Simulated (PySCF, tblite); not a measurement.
# C₅H₁₆BPSi: geometry, infrared bands and NMR shifts

What infrared bands and NMR shifts should C₅H₁₆BPSi (`[BH3-][P@+]1(C)CCC[C@H]1[SiH3]`) show?

The runs use tblite 0.8.0 and PySCF 2.14.0, with density-fitted response routines of our own; the level of theory stands in each step. All values are computed, except where a source is named. Atoms are numbered from 0 throughout.

### Step 1. The molecule as given

24 atoms, charge 0, multiplicity 1; geometry from: force field or distance geometry start.

Bonds of the start (Å): B0–P1 1.88, P1–C2 1.83, P1–C3 1.81, C3–C4 1.52, C4–C5 1.53, C5–C6 1.52, C6–Si7 1.88, C6–P1 1.81, B0–H8 1.19, B0–H9 1.19, B0–H10 1.20, C2–H11 1.12, C2–H12 1.11, C2–H13 1.11, C3–H14 1.12, C3–H15 1.10, C4–H16 1.11, C4–H17 1.12, C5–H18 1.11, C5–H19 1.12, C6–H20 1.10, Si7–H21 1.47, Si7–H22 1.47, Si7–H23 1.46.

### Step 2. Relaxing the molecule with GFN2-xTB

What the job is given:

```
{"job": {"kind": "relax", "xc": "GFN2-xTB", "basis": "xTB"}, "charge": 0, "multiplicity": 1}
B     -1.746100    -1.219200    -1.298600
P     -0.723100    -0.338500     0.016200
C     -0.817000    -1.212600     1.623800
C     -1.204300     1.392400     0.224100
C     -0.049600     2.213100    -0.320800
C      1.248300     1.417800    -0.171700
C      0.964900    -0.025500    -0.564800
Si     2.225700    -1.230200     0.145800
H     -1.275600    -2.287200    -1.527800
H     -1.766200    -0.561400    -2.287200
H     -2.872700    -1.353800    -0.903700
H     -1.885800    -1.226800     1.962000
H     -0.211500    -0.679300     2.383600
H     -0.460800    -2.252200     1.502500
H     -1.336400     1.610100     1.316300
H     -2.153100     1.600100    -0.294300
H      0.024700     3.195300     0.199200
H     -0.227500     2.400800    -1.409600
H      2.053600     1.850300    -0.803600
H      1.581800     1.477600     0.900700
H      0.972900    -0.106400    -1.664500
H      1.825000    -2.603700    -0.211900
H      3.550100    -0.932800    -0.411800
H      2.271000    -1.108200     1.603700
```

Run with:

```console
> OMP_NUM_THREADS=1 python probes_run.py task.json out
```

The driver reads the jobs from task.json and runs them one after another.

Log:

```text
step      E/eV     max force
  0    -662.62045    2.262
  1    -662.78706    0.979
  2    -662.84809    0.754
  3    -662.87883    0.412
  4    -662.89932    0.239
  5    -662.90645    0.141
  6    -662.91016    0.128
  7    -662.91442    0.143
  8    -662.92045    0.195
  9    -662.92755    0.206
 10    -662.93420    0.163
 11    -662.93905    0.137
 12    -662.94240    0.133
 13    -662.94570    0.131
 14    -662.94984    0.172
 15    -662.95441    0.157
 16    -662.95835    0.153
 17    -662.96098    0.092
 18    -662.96254    0.073
 19    -662.96359    0.065
 20    -662.96448    0.082
 21    -662.96533    0.072
 22    -662.96620    0.101
 23    -662.96709    0.097
 24    -662.96788    0.056
 25    -662.96850    0.055
 26    -662.96904    0.055
 27    -662.96959    0.072
 28    -662.97012    0.053
 29    -662.97056    0.039
 30    -662.97091    0.043
 31    -662.97128    0.054
 32    -662.97172    0.061
 33    -662.97214    0.046
 34    -662.97246    0.038
 35    -662.97269    0.039
 36    -662.97292    0.039
 37    -662.97318    0.035
 38    -662.97345    0.036
 39    -662.97366    0.032
 40    -662.97385    0.036
 41    -662.97405    0.036
 42    -662.97427    0.032
 43    -662.97449    0.032
 44    -662.97470    0.037
 45    -662.97492    0.041
 46    -662.97513    0.037
 47    -662.97532    0.028
 48    -662.97546    0.025
 49    -662.97561    0.028
 50    -662.97578    0.034
 51    -662.97601    0.037
 52    -662.97624    0.038
 53    -662.97645    0.035
 54    -662.97662    0.025
 55    -662.97677    0.030
 56    -662.97692    0.032
 57    -662.97706    0.028
 58    -662.97719    0.023
 59    -662.97733    0.024
 60    -662.97747    0.026
 61    -662.97762    0.029
 62    -662.97778    0.030
 63    -662.97795    0.030
 64    -662.97812    0.030
 65    -662.97831    0.033
 66    -662.97852    0.039
 67    -662.97881    0.044
 68    -662.97919    0.049
 69    -662.97964    0.054
 70    -662.98010    0.057
 71    -662.98053    0.054
 72    -662.98087    0.041
 73    -662.98110    0.026
 74    -662.98126    0.024
 75    -662.98139    0.025
 76    -662.98151    0.028
 77    -662.98163    0.024
 78    -662.98173    0.022
 79    -662.98181    0.019
 80    -662.98189    0.023
 81    -662.98197    0.021
 82    -662.98205    0.019
 83    -662.98211    0.020
 84    -662.98217    0.017
 85    -662.98223    0.019
 86    -662.98228    0.018
 87    -662.98233    0.016
 88    -662.98239    0.018
 89    -662.98246    0.021
 90    -662.98254    0.020
 91    -662.98262    0.020
 92    -662.98269    0.017
 93    -662.98276    0.018
 94    -662.98283    0.021
 95    -662.98288    0.015
 96    -662.98292    0.013
 97    -662.98295    0.012
 98    -662.98298    0.012
 99    -662.98301    0.011
100    -662.98303    0.008
```

The steps of the relaxation: (not every step is listed)

| step | energy from step 0 (eV) | largest force (eV/Å) |
| --- | --- | --- |
| 0 | 0.0000 | 2.2620 |
| 1 | -0.1666 | 0.9794 |
| 2 | -0.2276 | 0.7544 |
| 3 | -0.2584 | 0.4122 |
| 4 | -0.2789 | 0.2388 |
| 5 | -0.2860 | 0.1406 |
| 6 | -0.2897 | 0.1278 |
| 7 | -0.2940 | 0.1426 |
| 8 | -0.3000 | 0.1953 |
| 16 | -0.3379 | 0.1525 |
| 24 | -0.3474 | 0.0559 |
| 32 | -0.3513 | 0.0609 |
| 40 | -0.3534 | 0.0358 |
| 48 | -0.3550 | 0.0248 |
| 56 | -0.3565 | 0.0318 |
| 64 | -0.3577 | 0.0302 |
| 72 | -0.3604 | 0.0410 |
| 80 | -0.3614 | 0.0230 |
| 88 | -0.3619 | 0.0184 |
| 95 | -0.3624 | 0.0151 |
| 96 | -0.3625 | 0.0132 |
| 97 | -0.3625 | 0.0124 |
| 98 | -0.3625 | 0.0119 |
| 99 | -0.3626 | 0.0112 |
| 100 | -0.3626 | 0.0077 |

Close pairs (by a distance rule), those that changed most:

| bond | before (Å) | after (Å) | change (Å) |
| --- | --- | --- | --- |
| P1–C3 | 1.809 | 1.859 | +0.050 |
| P1–C6 | 1.812 | 1.846 | +0.034 |
| C5–H19 | 1.125 | 1.093 | -0.032 |
| C2–H11 | 1.121 | 1.090 | -0.031 |
| B0–P1 | 1.884 | 1.915 | +0.031 |
| C3–H14 | 1.121 | 1.093 | -0.029 |
| C4–H17 | 1.119 | 1.092 | -0.027 |
| C4–H16 | 1.114 | 1.092 | -0.022 |

The final coordinates are the input of the step that follows.

### Step 3. Vibrational analysis with GFN2-xTB

What the job is given:

```
{"job": {"kind": "ir", "xc": "GFN2-xTB", "basis": "xTB"}, "charge": 0, "multiplicity": 1}
B     -1.804294    -1.388005    -1.366236
P     -0.792019    -0.370459    -0.098073
C     -0.752409    -1.023412     1.619382
C     -1.241883     1.411926     0.175421
C     -0.034190     2.231643    -0.281488
C      1.212780     1.411319     0.040384
C      0.966228     0.009248    -0.512955
Si     2.220163    -1.320379     0.014583
H     -1.255501    -2.446634    -1.425905
H     -1.745488    -0.762441    -2.381045
H     -2.905407    -1.450565    -0.910294
H     -1.768491    -1.003216     2.012629
H     -0.098546    -0.439785     2.265139
H     -0.414703    -2.057877     1.590791
H     -1.452770     1.575278     1.235307
H     -2.139601     1.659569    -0.392701
H     -0.011273     3.208455     0.205209
H     -0.085181     2.392448    -1.360640
H      2.107902     1.858070    -0.396280
H      1.353243     1.371202     1.123428
H      0.973151     0.061694    -1.609100
H      1.745102    -2.646194    -0.369794
H      3.495125    -1.011395    -0.637786
H      2.416328    -1.250727     1.467581
```

Log:

```text
mode    cm-1     km/mol
  1      60.7      3.44
  2     104.4      5.81
  3     124.6      0.78
  4     136.7      2.77
  5     159.9      0.30
  6     170.2      0.16
  7     192.6      0.18
  8     205.0      0.06
  9     226.4      0.54
 10     260.9      1.01
 11     313.1      1.25
 12     372.7      1.81
 13     478.4      6.88
 14     518.7     22.69
 15     538.3     40.45
 16     583.9     26.00
 17     667.1     54.45
 18     712.4     21.18
 19     723.1     17.82
 20     731.5      0.90
 21     760.3     30.61
 22     770.6    193.13
 23     779.6    220.01
 24     802.5    303.32
 25     819.0     35.01
 26     827.0     48.79
 27     850.5     33.92
 28     880.3    118.94
 29     921.4     20.59
 30     953.1      4.95
 31     979.4      1.05
 32    1029.8      7.36
 33    1079.7     69.66
 34    1085.9    150.70
 35    1101.2      5.67
 36    1115.5     37.01
 37    1154.7      7.32
 38    1205.9      7.12
 39    1208.9     39.67
 40    1212.2     38.07
 41    1239.1      1.83
 42    1254.1      2.05
 43    1309.3      6.28
 44    1314.5      2.52
 45    1326.8      1.25
 46    1429.4      3.54
 47    1444.7      6.79
 48    1446.7      0.93
 49    1486.3      0.70
 50    1495.8      0.20
 51    2232.1    278.19
 52    2259.2    287.45
 53    2301.4    228.00
 54    2411.0    215.70
 55    2414.4    202.26
 56    2428.1    135.87
 57    2894.1     23.07
 58    2946.8      9.41
 59    2956.9     20.83
 60    2973.9     67.10
 61    2977.8      7.71
 62    2983.0     52.90
 63    2986.9     46.06
 64    2995.7     11.44
 65    3000.5     17.22
 66    3011.7     13.13
```

Which atoms move in the most intense modes:

```
cm⁻¹  km/mol                         atoms
 771   193.1            H21 45 %, H22 39 %
 780   220.0  H23 36 %, H21 22 %, H22 12 %
 802   303.3            H23 45 %, H22 39 %
2232   278.2                      H23 96 %
2259   287.4                      H22 96 %
2301   228.0                      H21 96 %
2411   215.7              H8 71 %, H9 11 %
2414   202.3             H9 49 %, H10 42 %
```

### Step 4. Shielding tensors: PBE0/pcSseg-1

Same as in step 3 but for these lines:

```diff
@@ -1,2 +1,2 @@
-{"job": {"kind": "ir", "xc": "GFN2-xTB", "basis": "xTB"}, "charge": 0, "multiplicity": 1}
+{"job": {"kind": "nmr", "xc": "PBE0", "basis": "pcSseg-1"}, "charge": 0, "multiplicity": 1}
 B     -1.804294    -1.388005    -1.366236
```

Level: GIAO PBE0/pcSseg-1 NMR shielding, non-relativistic, gas phase.

Log:

```text
coarse grid: 19688 points
cycle   1  E = -855.1450627259  dE =  6.641e-01  |g| = 5.117e-01  |ddm| = 4.243e+00
cycle   2  E = -855.1541548324  dE = -9.092e-03  |g| = 4.939e-01  |ddm| = 1.149e+00
cycle   3  E = -855.2240760631  dE = -6.992e-02  |g| = 5.032e-02  |ddm| = 5.474e-01
cycle   4  E = -855.2245334978  dE = -4.574e-04  |g| = 2.797e-02  |ddm| = 8.791e-02
cycle   5  E = -855.2247540435  dE = -2.205e-04  |g| = 4.208e-03  |ddm| = 3.469e-02
cycle   6  E = -855.2247578482  dE = -3.805e-06  |g| = 1.512e-03  |ddm| = 5.924e-03
final grid: 177056 points
cycle   7  E = -855.2734113236  dE = -5.940e-05  |g| = 9.528e-03  |ddm| = 4.732e-02
cycle   8  E = -855.2734039955  dE =  7.328e-06  |g| = 1.110e-02  |ddm| = 1.747e-02
cycle   9  E = -855.2734348384  dE = -3.084e-05  |g| = 9.945e-04  |ddm| = 9.666e-03
cycle  10  E = -855.2734351082  dE = -2.698e-07  |g| = 2.337e-04  |ddm| = 1.466e-03
cycle  11  E = -855.2734351218  dE = -1.362e-08  |g| = 7.813e-05  |ddm| = 3.154e-04
cycle  12  E = -855.2734351233  dE = -1.533e-09  |g| = 1.999e-05  |ddm| = 1.053e-04
cycle  13  E = -855.2734351234  dE = -1.053e-10  |g| = 3.437e-06  |ddm| = 2.603e-05
converged SCF energy = -855.2734351234

GIAO shielding tensors (ppm)
atom      isotropic    diamagn.    paramagn.     s11        s22        s33       span
  0 B      148.905     189.379     -40.474    142.165    146.788    157.761     15.596
  1 P      294.591     968.413    -673.822    215.532    315.274    352.968    137.435
  2 C      172.806     256.152     -83.347    159.595    171.920    186.902     27.307
  3 C      154.639     256.485    -101.846    132.395    156.501    175.020     42.625
  4 C      153.886     248.832     -94.946    129.439    157.416    174.803     45.364
  5 C      151.622     249.820     -98.198    124.053    161.069    169.744     45.691
  6 C      163.778     260.937     -97.158    147.713    164.814    178.808     31.095
  7 Si     422.217     880.971    -458.753    393.575    408.587    464.490     70.915
  8 H       30.821      29.994       0.827     26.818     29.850     35.796      8.978
  9 H       31.135      30.231       0.904     27.353     29.598     36.454      9.101
 10 H       30.899      29.756       1.143     27.209     28.954     36.533      9.323
 11 H       30.523      31.176      -0.653     26.007     27.718     37.843     11.836
 12 H       30.562      33.573      -3.011     25.825     29.562     36.299     10.474
 13 H       30.567      31.898      -1.331     25.922     28.241     37.538     11.616
 14 H       30.311      33.116      -2.805     25.188     28.969     36.776     11.587
 15 H       29.563      31.934      -2.371     24.644     27.756     36.291     11.647
 16 H       29.505      29.688      -0.183     23.930     26.750     37.835     13.906
 17 H       30.189      31.470      -1.282     25.430     27.531     37.605     12.175
 18 H       29.524      31.240      -1.715     23.499     27.768     37.306     13.806
 19 H       30.384      33.167      -2.783     26.152     28.808     36.191     10.039
 20 H       30.718      35.190      -4.472     26.829     28.051     37.275     10.447
 21 H       27.548      29.738      -2.190     23.170     26.440     33.035      9.865
 22 H       27.672      29.232      -1.560     23.706     25.256     34.055     10.349
 23 H       28.020      30.148      -2.128     24.291     26.940     32.830      8.538
```

It took 52 s on 1 thread of Arm Neoverse V1, shared host; peak memory 1.1 GiB.

Shifts follow as δ = σ(reference) − σ, with reference shieldings (ppm) from runs at the same level and on the same kind of geometry: 1H TMS 31.72, 13C TMS 186.9, 29Si TMS 349.2, 31P H3PO4 318.4, 11B BF3·OEt2 100.1. The references are single molecules in the gas phase, so shifts against H2O, NH3, PH3, H3PO4 or CFCl3 are not on the usual liquid scales and can be off by tens of ppm. Atoms listed in one row are averaged.

```csv
atoms,environment,σ (ppm),δ (ppm),δ scaled to CDCl3
C5,sp3 CH2 in a ring,151.6,35.3,32.5
C4,sp3 CH2 in a ring,153.9,33.0,30.3
C3,sp3 CH2 bonded to P,154.6,32.3,29.6
C6,sp3 CH bonded to P and Si,163.8,23.1,20.7
C2,methyl carbon bonded to P,172.8,14.1,11.9
"H21, H22, H23",hydrogen on a silicon bonded to C,27.75,3.97,–
H16,hydrogen on an sp3 CH2 in a ring,29.50,2.21,2.19
H18,hydrogen on an sp3 CH2 in a ring,29.52,2.19,2.17
H15,hydrogen on an sp3 CH2 bonded to P,29.56,2.15,2.14
H17,hydrogen on an sp3 CH2 in a ring,30.19,1.53,1.55
H14,hydrogen on an sp3 CH2 bonded to P,30.31,1.41,1.43
H19,hydrogen on an sp3 CH2 in a ring,30.38,1.33,1.36
"H11, H12, H13",hydrogen on a methyl carbon bonded to P,30.55,1.17,1.20
H20,hydrogen on an sp3 CH bonded to P and Si,30.72,1.00,1.05
"H8, H9, H10",hydrogen on a boron bonded to P,30.95,0.77,–
B0,"boron bonded to P, 3 H",148.9,-48.8,–
P1,"phosphorus bonded to 3 C, B, in a 5-membered ring",294.6,23.8,–
Si7,"silicon bonded to C, 3 H",422.2,-73.1,–
```

The scaled column applies a straight-line fit of computed shieldings to shifts measured in CDCl3 (root-mean-square error 0.16 ppm for H, 1.9 ppm for C).

The run also stored atomic charges by several schemes (e):

```
atoms  Mulliken    IAO  Hirshfeld  ESP fit
   B0     -0.13  -0.69      -0.17    -0.23
   P1      0.31   1.04       0.38     0.61
   C2     -0.44  -0.63      -0.15    -0.76
   C3     -0.39  -0.46      -0.10    -0.23
   C4     -0.19  -0.25      -0.06    -0.03
   C5     -0.17  -0.25      -0.07    -0.11
   C6     -0.74  -0.58      -0.14    -0.19
  Si7      0.52   0.59       0.32     0.26
```

Mayer bond orders: B0–P1 0.86, P1–C2 1.00, P1–C3 0.93, C3–C4 1.03, C4–C5 1.02, C5–C6 0.99, C6–Si7 0.85, C6–P1 0.92.

Ring of atoms P1, C3, C4, C5, C6: NICS(0) -6.1, NICS(1) -4.4, NICS(1)zz -3.6 ppm (means of both faces).

### Step 5. What came out

```
                                                              quantity                                                           value
                             strongest single infrared mode (GFN2-xTB)                                            802 cm⁻¹, 303 km/mol
                                          zero-point energy (GFN2-xTB)                                                  120.6 kcal/mol
                                13C shifts against TMS (PBE0/pcSseg-1)                                35.3, 33.0, 32.3, 23.1, 14.1 ppm
1H shifts against TMS (PBE0/pcSseg-1, means over atoms taken as alike)  3.97, 2.21, 2.19, 2.15, 1.53, 1.41, 1.33, 1.17, 1.00, 0.77 ppm
                           11B shifts against BF3·OEt2 (PBE0/pcSseg-1)                                                       -48.8 ppm
                              31P shifts against H3PO4 (PBE0/pcSseg-1)                                                        23.8 ppm
                               29Si shifts against TMS (PBE0/pcSseg-1)                                                       -73.1 ppm
```

**Reading.** Relaxing lowered the energy by 0.363 eV in 100 steps; the close pair that moved most is P1–C3, from 1.809 to 1.859 Å. No mode is imaginary among the 66: a minimum at this level. The strongest single mode, at 802 cm⁻¹, moves mainly H23 and H22. Unscaled tight-binding wavenumbers are off by several per cent, some by more. Its intensities can rank the bands wrongly. At PBE0/pcSseg-1: Shielding is most anisotropic at P1 (span 137 ppm, paramagnetic term -674 ppm).
